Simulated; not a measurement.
# RaGe2 (AlB2 type): from the first guess to the electronic structure, part 3 of 3

What volume does RaGe2 (AlB2 type) take, and is it a metal or an insulator at this level? The pressure is brought towards zero step by step, and the electronic structure follows. The start comes from a prototype table, not from a measured structure.

DFT PBE, scalar-relativistic, plane waves, PAW. The steps go on from the part before.

**8. The same volume on a finer mesh, shape and atoms relaxed**

input.yaml reads:

```yaml
crystal:
  lattice:
    - [4.6117949559, 0.0, 0.0]
    - [-2.3058974779, 3.9939315889, 0.0]
    - [0.0, 0.0, 5.0694387188]
  atoms:
    - { symbol: Ra, position: [0.0, 0.0, 0.0] }
    - { symbol: Ge, position: [0.3333333333, 0.6666666667, 0.5] }
    - { symbol: Ge, position: [0.6666666667, 0.3333333333, 0.5] }
basis:
  ecutwfc: 600
  ecutrho_ratio: 5
kpoints:
  mp_grid: { grid: [8, 8, 8] }
hamiltonian:
  xc: pbe
scf:
  occupations: { method: gaussian, width: 0.05 }
output:
  forces: true
  stress: true
  eigenvalues: true
relax:
  f_tol: 0.01
  max_steps: 40
  cell: { stress_tol: 0.1, fix: [volume] }
```

On the command line:

```console
dft run input.yaml --threads 2 --pin off --max-ram 3072MiB --backend cpu --events-out ev --progress --plain --runs-dir out
```

Standard output, cut to the lines that bear on the results:

```text
Warning: RAYON_NUM_THREADS=2 ignored (pool sized by the plan → 2); use --threads N
[...]
Pseudopotentials: kind: paw
Pseudopotential: Ra, paw, valence charge 20, recommended cutoff 540 eV (normal), Ra.paw
Pseudopotential: Ge, paw, valence charge 14, recommended cutoff 420 eV (normal), Ge.paw
Functional definition: PBE
[...]
Crystal: 3 atoms, lattice volume = 93.375 Å³
[...]
  cell:  # Å, volume = 93.3750 Å³
    - [4.607844473963053, -2.8842898949132296e-11, -1.631494947468967e-35]
    - [-2.303922236956548, 3.9905103711541687, -5.9716859693728834e-36]
    - [-1.7933936212079896e-35, -1.7933936212079896e-35, 5.0781348938452116]
  atoms:
    - { symbol: Ra, position: [-8.103529843676732e-35, -3.214760362577652e-35, -6.434446986835036e-86] }
    - { symbol: Ge, position: [0.3333333333333333, 0.6666666666666665, 0.4999999999999999] }
    - { symbol: Ge, position: [0.6666666666666666, 0.33333333333333326, 0.4999999999999999] }
```

Wall time 11 s (2 threads of Intel Xeon 6975P-C (Granite Rapids), shared host); peak memory 0.76 GiB.

Step by step:

| step | energy from step 1 (meV/atom) | largest force component (eV/Å) | pressure (GPa) | volume (Å³/atom) |
| --- | --- | --- | --- | --- |
| 1 | 0.0 | 0.000 | -0.26 | 31.125 |
| 2 | 0.0 | 0.000 | -0.25 | 31.125 |
| 3 | 0.0 | 0.000 | -0.25 | 31.125 |

Step 1 is the start. Step 3 repeats the geometry before it on a plane-wave basis chosen anew for the final cell, which leaves the energy as it was. The run keeps the 24 symmetry operations that it found, so it can't reach a distortion that breaks them.

Read off: volume 31.125 Å³/atom, pressure -0.25 GPa, no gap.

**9. Volume 31.000 Å³/atom, shape and atoms relaxed**

Changes to input.yaml since step 8:

```diff
@@ -2,5 +2,5 @@
   lattice:
-    - [4.6117949559, 0.0, 0.0]
-    - [-2.3058974779, 3.9939315889, 0.0]
-    - [0.0, 0.0, 5.0694387188]
+    - [4.6016924714, 0.0, 0.0]
+    - [-2.3008462357, 3.9851825806, 0.0]
+    - [0.0, 0.0, 5.0713549994]
   atoms:
```

On the command line:

```console
dft run input.yaml --threads 2 --pin off --max-ram 3072MiB --backend cpu --events-out ev --progress --plain --runs-dir out
```

Standard output, cut to the lines that bear on the results:

```text
Warning: RAYON_NUM_THREADS=2 ignored (pool sized by the plan → 2); use --threads N
[...]
Pseudopotentials: kind: paw
Pseudopotential: Ra, paw, valence charge 20, recommended cutoff 540 eV (normal), Ra.paw
Pseudopotential: Ge, paw, valence charge 14, recommended cutoff 420 eV (normal), Ge.paw
Functional definition: PBE
[...]
Crystal: 3 atoms, lattice volume = 93.001 Å³
[...]
  F+E_penalty+E_count = -23949.24596795 eV   max|allowed force component| = 1.295e-16 eV/Å   (the final SCF, on the basis selected at the relaxed cell)
  cell:  # Å, volume = 93.0015 Å³
    - [4.601692471379217, 0.0, 0.0]
    - [-2.3008462356896087, 3.985182580617998, 0.0]
    - [0.0, 0.0, 5.0713549994]
  atoms:
    - { symbol: Ra, position: [0.0, 0.0, 0.0] }
    - { symbol: Ge, position: [0.33333333333333337, 0.6666666666666667, 0.5000000000000001] }
    - { symbol: Ge, position: [0.6666666666666666, 0.33333333333333337, 0.5000000000000001] }
```

It took 7.9 s on 2 threads of Intel Xeon 6975P-C (Granite Rapids), shared host; peak memory 0.75 GiB.

The steps of the relaxation:

| step | energy from step 1 (meV/atom) | largest force component (eV/Å) | pressure (GPa) | volume (Å³/atom) |
| --- | --- | --- | --- | --- |
| 1 | 0.0 | 0.000 | -0.11 | 31.000 |
| 2 | 0.0 | 0.000 | -0.11 | 31.000 |

Step 1 is the start. Step 2 repeats the geometry before it on a plane-wave basis chosen anew for the final cell, which leaves the energy as it was.

In short: volume 31.000 Å³/atom, pressure -0.11 GPa, metallic.

**10. Volume 30.912 Å³/atom, shape and atoms relaxed**

Changes to input.yaml since step 9:

```diff
@@ -2,5 +2,5 @@
   lattice:
-    - [4.6016924714, 0.0, 0.0]
-    - [-2.3008462357, 3.9851825806, 0.0]
-    - [0.0, 0.0, 5.0713549994]
+    - [4.5972868398, 0.0, 0.0]
+    - [-2.2986434199, 3.9813671917, 0.0]
+    - [0.0, 0.0, 5.0664997158]
   atoms:
```

On the command line:

```console
dft run input.yaml --threads 2 --pin off --max-ram 3072MiB --backend cpu --events-out ev --progress --plain --runs-dir out
```

Standard output, cut to the lines that bear on the results:

```text
Warning: RAYON_NUM_THREADS=2 ignored (pool sized by the plan → 2); use --threads N
[...]
Pseudopotentials: kind: paw
Pseudopotential: Ra, paw, valence charge 20, recommended cutoff 540 eV (normal), Ra.paw
Pseudopotential: Ge, paw, valence charge 14, recommended cutoff 420 eV (normal), Ge.paw
Functional definition: PBE
[...]
Crystal: 3 atoms, lattice volume = 92.735 Å³
[...]
  F+E_penalty+E_count = -23949.24605621 eV   max|allowed force component| = 1.049e-16 eV/Å   (the final SCF, on the basis selected at the relaxed cell)
  cell:  # Å, volume = 92.7346 Å³
    - [4.59728683977074, 0.0, 0.0]
    - [-2.29864341988537, 3.98136719172534, 0.0]
    - [0.0, 0.0, 5.0664997158]
  atoms:
    - { symbol: Ra, position: [0.0, 0.0, 0.0] }
    - { symbol: Ge, position: [0.3333333333333333, 0.6666666666666666, 0.5] }
    - { symbol: Ge, position: [0.6666666666666666, 0.3333333333333333, 0.5] }
```

Wall time 7.6 s (2 threads of Intel Xeon 6975P-C (Granite Rapids), shared host); peak memory 0.75 GiB.

The steps of the relaxation:

| step | energy from step 1 (meV/atom) | largest force component (eV/Å) | pressure (GPa) | volume (Å³/atom) |
| --- | --- | --- | --- | --- |
| 1 | 0.0 | 0.000 | 0.00 | 30.912 |
| 2 | 0.0 | 0.000 | 0.00 | 30.912 |

Step 1 is the start. Step 2 repeats the geometry before it on a plane-wave basis chosen anew for the final cell, which leaves the energy as it was. The run keeps the 24 symmetry operations that it found, so it can't reach a distortion that breaks them.

This gives: volume 30.912 Å³/atom, pressure 0.00 GPa, no gap.

**11. Pressure against volume so far**

| step | level | mesh | relaxed | volume (Å³/atom) | pressure (GPa) |
| --- | --- | --- | --- | --- | --- |
| 2 | PBE | 4×4×4 | nothing | 37.214 | -4.68 |
| 3 | PBE | 4×4×4 | shape, atoms | 37.214 | -4.61 |
| 4 | PBE | 4×4×4 | shape, atoms | 36.070 | -4.09 |
| 5 | PBE | 4×4×4 | shape, atoms | 34.267 | -2.96 |
| 6 | PBE | 4×4×4 | shape, atoms | 32.554 | -1.54 |
| 7 | PBE | 4×4×4 | shape, atoms | 31.125 | -0.06 |
| 8 | PBE | 8×8×8 | shape, atoms | 31.125 | -0.25 |
| 9 | PBE | 8×8×8 | shape, atoms | 31.000 | -0.11 |
| 10 | PBE | 8×8×8 | shape, atoms | 30.912 | 0.00 |

How the cell compares, before and after:

| cell as typed | before | after | change |
| --- | --- | --- | --- |
| a (Å) | 4.919 | 4.597 | -6.5 % |
| b (Å) | 4.919 | 4.597 | -6.5 % |
| c (Å) | 5.327 | 5.066 | -4.9 % |
| volume (Å³/atom) | 37.214 | 30.912 | -16.9 % |
| shortest distance (Å) | 2.840 | 2.654 | -6.5 % |
| space group | P6/mmm | P6/mmm | same |

**12. The electronic structure**

Changes to input.yaml since step 10:

```diff
@@ -14,2 +14,8 @@
   mp_grid: { grid: [8, 8, 8] }
+  band_path:
+    path:
+      - [[0.0, 0.0, 0.0], [0.5, 0.0, 0.0], [0.33333333, 0.33333333, 0.0], [0.0, 0.0, 0.0], [0.0, 0.0, 0.5], [0.5, 0.0, 0.5], [0.33333333, 0.33333333, 0.5], [0.0, 0.0, 0.5]]
+      - [[0.5, 0.0, 0.5], [0.5, 0.0, 0.0]]
+      - [[0.33333333, 0.33333333, 0.5], [0.33333333, 0.33333333, 0.0]]
+    npoints: 14
 hamiltonian:
@@ -18,2 +24,3 @@
   occupations: { method: gaussian, width: 0.05 }
+  n_extra_bands: 13
 output:
@@ -22,5 +29,8 @@
   eigenvalues: true
-relax:
-  f_tol: 0.01
-  max_steps: 40
-  cell: { stress_tol: 0.1, fix: [volume] }
+  populations: true
+  dos: { projected: true, de: 0.02, nscf_kmesh: { grid: [12, 12, 12] } }
+  bader: true
+  write_density: true
+  write_potential: true
+  elf: true
+  volumetric_format: npy
```

On the command line:

```console
dft run input.yaml --threads 2 --pin off --max-ram 3072MiB --backend cpu --events-out ev --progress --plain --runs-dir out
```

Standard output:

```text
Warning: RAYON_NUM_THREADS=2 ignored (pool sized by the plan → 2); use --threads N
scf.n_extra_bands = 13 over 24 filled bands (N_el = 48.0): the run solves 37 bands
Engine: dft, x86_64-unknown-linux-gnu
Pseudopotentials: kind: paw
Pseudopotential: Ra, paw, valence charge 20, recommended cutoff 540 eV (normal), Ra.paw
Pseudopotential: Ge, paw, valence charge 14, recommended cutoff 420 eV (normal), Ge.paw
Functional definition: PBE
  parameter kappa = 0.804
  parameter beta = 0.06672455060314922
  exchange = pbe_x(kappa = kappa, mu = beta*pi^2/3)
  correlation = pbe_c(beta = beta)
Crystal: 3 atoms, lattice volume = 92.735 Å³
Basis set: ecut = 600 eV, 3087 PW (Γ), exchange–correlation on 90×90×96 points (8 copies of the dense FFT grid, shifted against one another)
Bands: 37, of which v1, the nominal top of the filled ones, is band 24 counted from 1 (23 counted from 0)
Symmetry: 24 space group operations
Space group: P6/mmm (ITA 191), of the structure as read, at distance tolerance 4.5e-5 Å
k-points: 50 of 512
Non-local potential: Ra, projectors of the file, l = 0: 3, l = 1: 3, l = 2: 3, l = 3: 3
Non-local potential: Ge, projectors of the file, l = 0: 2, l = 1: 2, l = 2: 3, l = 3: 1
PAW form: soft (Blöchl's): semilocal exchange-correlation on the pseudo side does not see the compensation charge
PAW one-centre angular grid: Ra, 590 points (default); XC on 64 Gauss nodes
PAW one-centre angular grid: Ge, 590 points (default); XC on 64 Gauss nodes
Initial density: superposition of atomic densities (chi_scale 0.1, normalization cell, long waves kept (reshape's long-wave potential 0.00 eV rms))
Initial wavefunctions: pseudopotential atomic-orbital guess
Functional: x = pbe(κ = 0.804, μ = 0.2195149727645171), c = pbe(β = 0.06672455060314922)
SCF iter   1: F=—  HF=-23951.345521 eV  |F-HF|=—  |Δ(HF+E_count)|=         —  Δρ=5.02e-2  dr2=6.16e0  ethr=3.10e-3  ⟨swp⟩=7.9  Hψ=9708  notcnv=0  defer=74
preconditioner: auto → Kerker (q_TF=auto, 2.445 Å⁻¹)  [metal: Δε(μ)=0.061 eV  Ē_g=19.321 eV  σ=0.050 eV  W_gap=0.47  n_scr=20 (ndim 8)  ℏωp=23.1 eV  f_vac=0.000  D(μ)=1.48/eV (n_scr^D=8)]
SCF iter   2: F=—  HF=-23949.981647 eV  |F-HF|=—  |Δ(HF+E_count)|=    1.36e0  Δρ=2.61e-2  dr2=2.03e0  ethr=3.10e-3  ⟨swp⟩=2.9  Hψ=3659  notcnv=0  defer=331
SCF iter   3: F=—  HF=-23949.377821 eV  |F-HF|=—  |Δ(HF+E_count)|=   6.04e-1  Δρ=1.24e-2  dr2=3.13e-1  ethr=3.10e-3  ⟨swp⟩=3.1  Hψ=3000  notcnv=0  defer=331
SCF iter   4: F=—  HF=-23949.250171 eV  |F-HF|=—  |Δ(HF+E_count)|=   1.28e-1  Δρ=4.10e-3  dr2=2.66e-2  ethr=6.53e-4  ⟨swp⟩=3.2  Hψ=3657  notcnv=0  defer=320
SCF iter   5: F=—  HF=-23949.245892 eV  |F-HF|=—  |Δ(HF+E_count)|=   4.28e-3  Δρ=1.35e-3  dr2=2.65e-3  ethr=5.55e-5  ⟨swp⟩=2.5  Hψ=2463  notcnv=0  defer=313
SCF iter   6: F=—  HF=-23949.245962 eV  |F-HF|=—  |Δ(HF+E_count)|=   6.98e-5  Δρ=2.96e-4  dr2=1.45e-4  ethr=5.51e-6  ⟨swp⟩=2.6  Hψ=2458  notcnv=0  defer=313
SCF iter   7: F=—  HF=-23949.246018 eV  |F-HF|=—  |Δ(HF+E_count)|=   5.55e-5  Δρ=9.41e-5  dr2=1.30e-5  ethr=3.02e-7  ⟨swp⟩=2.0  Hψ=2453  notcnv=0  defer=313
SCF iter   8: F=—  HF=-23949.246056 eV  |F-HF|=—  |Δ(HF+E_count)|=   3.81e-5  Δρ=3.22e-5  dr2=1.95e-6  ethr=2.71e-8  ⟨swp⟩=2.2  Hψ=2142  notcnv=0  defer=313
SCF iter   9: F=-23949.246056 eV  HF=-23949.246056 eV  |F-HF|=2.65e-8  |Δ(HF+E_count)|=   2.63e-7  Δρ=5.57e-6  dr2=2.56e-8  ethr=2.08e-10  ⟨swp⟩=16.9  Hψ=16621  notcnv=0
SCF 1 converged in 9 iterations: F = -23949.246056 eV  dr2 = 2.56e-8
NSCF: frozen V_eff on 129 k-points
NSCF: frozen V_eff on 133 k-points
SCF converged after 9 iterations
Free energy (F): -23949.246056 eV
Harris-Foulkes:  -23949.246056 eV  (|F-HF|=2.65e-8)
Internal energy: -23949.244627 eV  (E = F + TS)
E sigma→0 (E₀):  -23949.245341 eV
Entropy (-TS):   -0.001430 eV (-0.477 meV/atom)
Fermi energy:    9.688703 eV
--- Per-component energies (eV) ---
  E_band       = -826.533414
  E_kinetic    = 546.010327
  E_local      = -7773.848776  (includes V_loc(G=0)·N_el)
  E_nonlocal   = 1318.563273
  E_hartree    = 3223.852393
  E_xc         = -749.250428
  E_vxc        = -323.545454  (∫ρ·V_xc dr)
  E_paw        = -15464.516208  (= ΣΔE_a)
  E_vpaw       = -1041.414683  (= ΣTr[D̂ρ^β])
  E_aug_tail   = 0.000268  (compensation charges beyond the density's cutoff)
  E_ewald      = -5050.055475
  E_smearing   = -0.001430  (= −TS)
  E_closure    = -0.000000  (closes the sum)
  Σ components = -23949.246056   (vs F -23949.246056, Δ=0.00e0)
--- Forces (eV/Å), atoms counted from 1 ---
  atom   1  Ra    -0.00000000    -0.00000000     0.00000000
  atom   2  Ge    -0.00000000     0.00000000     0.00000000
  atom   3  Ge     0.00000000    -0.00000000     0.00000000
  max |Σ_I F_I| component: 3.70e-17 eV/Å
--- Stress (GPa, compression-positive) ---
       -0.003614      -0.000000       0.000000
        0.000000      -0.003614       0.000000
        0.000000       0.000000       0.005845
  P = ⅓ Tr σ = -0.0005 GPa (-0.005 kbar)
--- Band table (eV; the first three rows and the last of 50) ---
  k-point 0: bands = ["-54.0297", "-54.0246", "-54.0246", "-54.0240", "-54.0240", "-20.0265", "-14.5948", "-14.5948", "-14.5456", "-14.5328", "-14.5328", "-14.5232", "-14.5232", "-14.4719", "-14.4719", "-14.4385", "-1.9201", "-1.6363", "-1.6363", "-0.8075", "6.1426", "7.9258", "7.9258", "8.3547", "9.7314", "11.8989", "11.8989", "13.1921", "13.3496", "14.0310", "14.0310", "14.2756", "14.2756", "16.0312", "16.0312", "16.0673", "18.7380"]
  k-point 1: bands = ["-54.0297", "-54.0246", "-54.0246", "-54.0240", "-54.0240", "-20.0260", "-14.5948", "-14.5948", "-14.5456", "-14.5328", "-14.5328", "-14.5232", "-14.5232", "-14.4720", "-14.4720", "-14.4385", "-2.0991", "-1.6331", "-1.6331", "-0.5676", "6.1628", "7.7731", "7.9587", "7.9587", "10.3132", "11.6242", "11.6242", "13.0376", "13.5678", "13.6358", "13.6358", "14.7496", "14.7496", "16.5222", "16.5349", "16.5349", "18.2399"]
  k-point 2: bands = ["-54.0297", "-54.0246", "-54.0246", "-54.0240", "-54.0240", "-20.0247", "-14.5948", "-14.5948", "-14.5455", "-14.5329", "-14.5329", "-14.5232", "-14.5232", "-14.4720", "-14.4720", "-14.4384", "-2.3915", "-1.6253", "-1.6253", "-0.1165", "6.2132", "6.9221", "8.0429", "8.0429", "11.1600", "11.1600", "11.2474", "12.4865", "12.9951", "12.9951", "14.5971", "15.7976", "15.7976", "17.0517", "17.4554", "17.4658", "17.4658"]
  k-point 49: bands = ["-54.0296", "-54.0246", "-54.0246", "-54.0239", "-54.0239", "-20.0025", "-14.6601", "-14.5998", "-14.5788", "-14.5405", "-14.5087", "-14.4974", "-14.4642", "-14.4635", "-14.4582", "-14.4516", "-2.0543", "-2.0070", "-1.9070", "1.0529", "1.7832", "6.7274", "8.8292", "8.9099", "11.2790", "12.7662", "12.8629", "14.7272", "15.1198", "15.2131", "15.2250", "15.6689", "15.9635", "17.8140", "18.1530", "18.1709", "18.5572"]
--- Löwdin populations: 3 sites ---
  site symbol       q [e]
     0     Ra     18.3168
     1     Ge     14.6665
     2     Ge     14.6665
  spilling = 0.007297 (of n_electrons = 48.000000)
--- Bader charges: 3 sites ---
  site symbol  charge [e]  shift [e]
     0     Ra      1.1953     0.0000
     1     Ge     -0.5978     0.0000
     2     Ge     -0.5975     0.0000
  estimated error of the sums over rays = 2.3e-4 e
```

Run time: 21 s. Hardware: 2 threads of Intel Xeon 6975P-C (Granite Rapids), shared host; peak memory 0.9 GiB.

Result: volume 30.912 Å³/atom, pressure 0.00 GPa, a metal on this mesh.

Levels next to the Fermi level at the named points, in eV from the Fermi level:

| point | filled | empty |
| --- | --- | --- |
| Γ | -1.76 -1.76 -1.33 | 0.04 2.21 2.21 |
| M | -2.39 -1.59 -1.20 | 0.77 1.94 3.48 |
| K | -4.02 -0.84 -0.84 | 1.98 1.98 3.32 |
| A | -3.40 -1.51 -1.51 | 1.01 1.01 2.23 |
| L | -2.86 -1.43 -0.77 | 0.09 4.22 4.72 |
| H | -2.98 -0.76 -0.76 | 2.35 2.35 2.96 |

Bands that cross the Fermi level on the path (counted from 0), with the number of crossings: 23: 4, 24: 4.

The density of states, summed over windows 1 eV wide (Fermi level at zero):

| from | to | total | Ge 4p | Ge 4s | Ra 7s |
| --- | --- | --- | --- | --- | --- |
| -7 | -6 | 0.62 | 0.19 | 0.41 | 0.00 |
| -6 | -5 | 0.34 | 0.10 | 0.23 | 0.00 |
| -5 | -4 | 0.20 | 0.05 | 0.15 | 0.00 |
| -4 | -3 | 0.55 | 0.44 | 0.06 | 0.04 |
| -3 | -2 | 1.66 | 1.49 | 0.02 | 0.08 |
| -2 | -1 | 1.81 | 1.57 | 0.02 | 0.08 |
| -1 | 0 | 1.96 | 1.45 | 0.22 | 0.02 |
| 0 | 1 | 1.52 | 0.96 | 0.20 | 0.07 |
| 1 | 2 | 1.31 | 0.72 | 0.11 | 0.08 |
| 2 | 3 | 1.69 | 0.70 | 0.12 | 0.19 |
| 3 | 4 | 2.81 | 0.62 | 0.13 | 0.37 |
| 4 | 5 | 3.38 | 0.57 | 0.08 | 0.17 |
| 5 | 6 | 2.97 | 0.49 | 0.04 | 0.15 |

Below -7 eV the file holds 2.7 more states, down to its end at -10 eV.

Density in a lattice plane of the grid's cell (edges 4.60 and 4.60 Å, at 0.500 of the third edge), which holds Ge.

Values in e/Å³, 12 rows by 12 columns:
```
 0.02  0.05  0.08  0.17  0.25  0.43  0.42  0.29  0.13  0.09  0.05  0.02
 0.05  0.08  0.16  0.37  0.88  1.50  0.88  0.36  0.14  0.09  0.05  0.05
 0.11  0.17  0.37  1.79 12.88 11.27  1.63  0.36  0.15  0.11  0.09  0.09
 0.14  0.25  0.88 12.88 46.41 13.12  1.01  0.29  0.16  0.15  0.14  0.13
 0.28  0.43  1.50 11.27 13.12  2.11  0.45  0.29  0.29  0.36  0.36  0.29
 0.33  0.42  0.88  1.63  1.01  0.45  0.35  0.45  1.01  1.63  0.88  0.42
 0.28  0.29  0.36  0.36  0.29  0.29  0.45  2.11 13.12 11.27  1.50  0.43
 0.14  0.13  0.14  0.15  0.16  0.29  1.01 13.12 46.41 12.88  0.88  0.25
 0.11  0.09  0.09  0.11  0.15  0.36  1.63 11.27 12.88  1.79  0.37  0.17
 0.05  0.05  0.05  0.09  0.14  0.36  0.88  1.50  0.88  0.37  0.16  0.08
 0.02  0.02  0.05  0.09  0.13  0.29  0.42  0.43  0.25  0.17  0.08  0.05
 0.15  0.02  0.05  0.11  0.14  0.28  0.33  0.28  0.14  0.11  0.05  0.02
```
Columns run along the first of these edges and rows up along the second, over one cell in 12 and 12 even steps from the bottom left corner. Atoms in the plane (fractional): Ge at (0.33, 0.67), Ge at (0.67, 0.33).

ELF in the same plane.

Values, 12 rows by 12 columns:
```
0.08 0.13 0.25 0.41 0.46 0.45 0.45 0.47 0.41 0.25 0.13 0.08
0.15 0.25 0.41 0.41 0.35 0.29 0.36 0.41 0.41 0.25 0.15 0.13
0.28 0.41 0.41 0.27 0.06 0.06 0.28 0.41 0.41 0.29 0.25 0.25
0.43 0.46 0.35 0.06 0.07 0.07 0.34 0.46 0.44 0.41 0.41 0.41
0.54 0.45 0.29 0.06 0.07 0.28 0.46 0.53 0.46 0.41 0.41 0.47
0.57 0.45 0.36 0.28 0.34 0.46 0.55 0.46 0.34 0.28 0.36 0.45
0.54 0.47 0.41 0.41 0.46 0.53 0.46 0.28 0.07 0.06 0.29 0.45
0.43 0.41 0.41 0.41 0.44 0.46 0.34 0.07 0.07 0.06 0.35 0.46
0.28 0.25 0.25 0.29 0.41 0.41 0.28 0.06 0.06 0.27 0.41 0.41
0.15 0.13 0.15 0.25 0.41 0.41 0.36 0.29 0.35 0.41 0.41 0.25
0.08 0.08 0.13 0.25 0.41 0.47 0.45 0.45 0.46 0.41 0.25 0.13
0.06 0.08 0.15 0.28 0.43 0.54 0.57 0.54 0.43 0.28 0.15 0.08
```
Columns run along the first of these edges and rows up along the second, over one cell in 12 and 12 even steps from the bottom left corner. Atoms in the plane (fractional): Ge at (0.33, 0.67), Ge at (0.67, 0.33).

Both are smooth fields of the valence electrons: close to the nuclei they are not physical.

Maxima of ELF outside the ion cores: 0.73 beside Ge, off the lines to its neighbours, 1.4 Å from Ge; 0.57 on the Ge–Ge line, 1.3 Å from Ge.

ELF in the plane through atom 1 (Ra) and two of its nearest Ge neighbours, 7.2 Å on a side, that atom in the middle and its first bond to the right.

Ten even steps from '0' (0.00) to '9' (0.71):
```
7766655432211110000011111
7654456654332211000011111
6410146765443321111111110
6301036775433221222221111
6521256853211111234433222
7665567521112210123444444
7777764213689974112456766
5567641148999999411477655
1256631279831389721476520
0046741389500059831476400
0256741279831389721366521
5567741149999998411467655
6676542114799863124677777
4444443210122111257655667
2223344321111123586521256
1111222221223345776301036
0111111111233445676410146
1111100001122334566544567
1111100000111122345566677
```
Atoms in the plane (Å from the middle): Ge (-2.7, 2.5), Ra (0.0, 0.0), Ge (2.7, -2.5).

**13. Results**

This closing draws on all 3 parts. Changes of volume or cell count from the first structure of part 1.

| quantity | value |
| --- | --- |
| space group | P6/mmm (No. 191) |
| conventional cell | a = 4.597 Å, b = 4.597 Å, c = 5.066 Å, α = 90.00°, β = 90.00°, γ = 120.00° |
| volume | 30.912 Å³/atom |
| pressure | 0.00 GPa |
| gap | none (metal) |
| states at the Fermi level | about 1.8 (mean within 0.5 eV; 1.4 at the level itself) per eV per cell |
| Bader charges | Ra +1.20; Ge -0.60 e |
| highest ELF outside the cores | 0.73, about 1.4 Å from Ge |

**Reading.** Over the 9 runs shown the cell moved from 37.21 to 30.91 Å³/atom, a change of -16.9 %, where the pressure is zero within 0.01 GPa. There is no gap at this level of theory; the largest share of the states at the Fermi level is Ge 4p (79 % of the projected weight). Ra gives up the most charge, +1.20 e by Bader's partition. Spin–orbit coupling is left out, though the cell holds Ra; in elements this heavy it can shift levels and gaps by tenths of an eV.
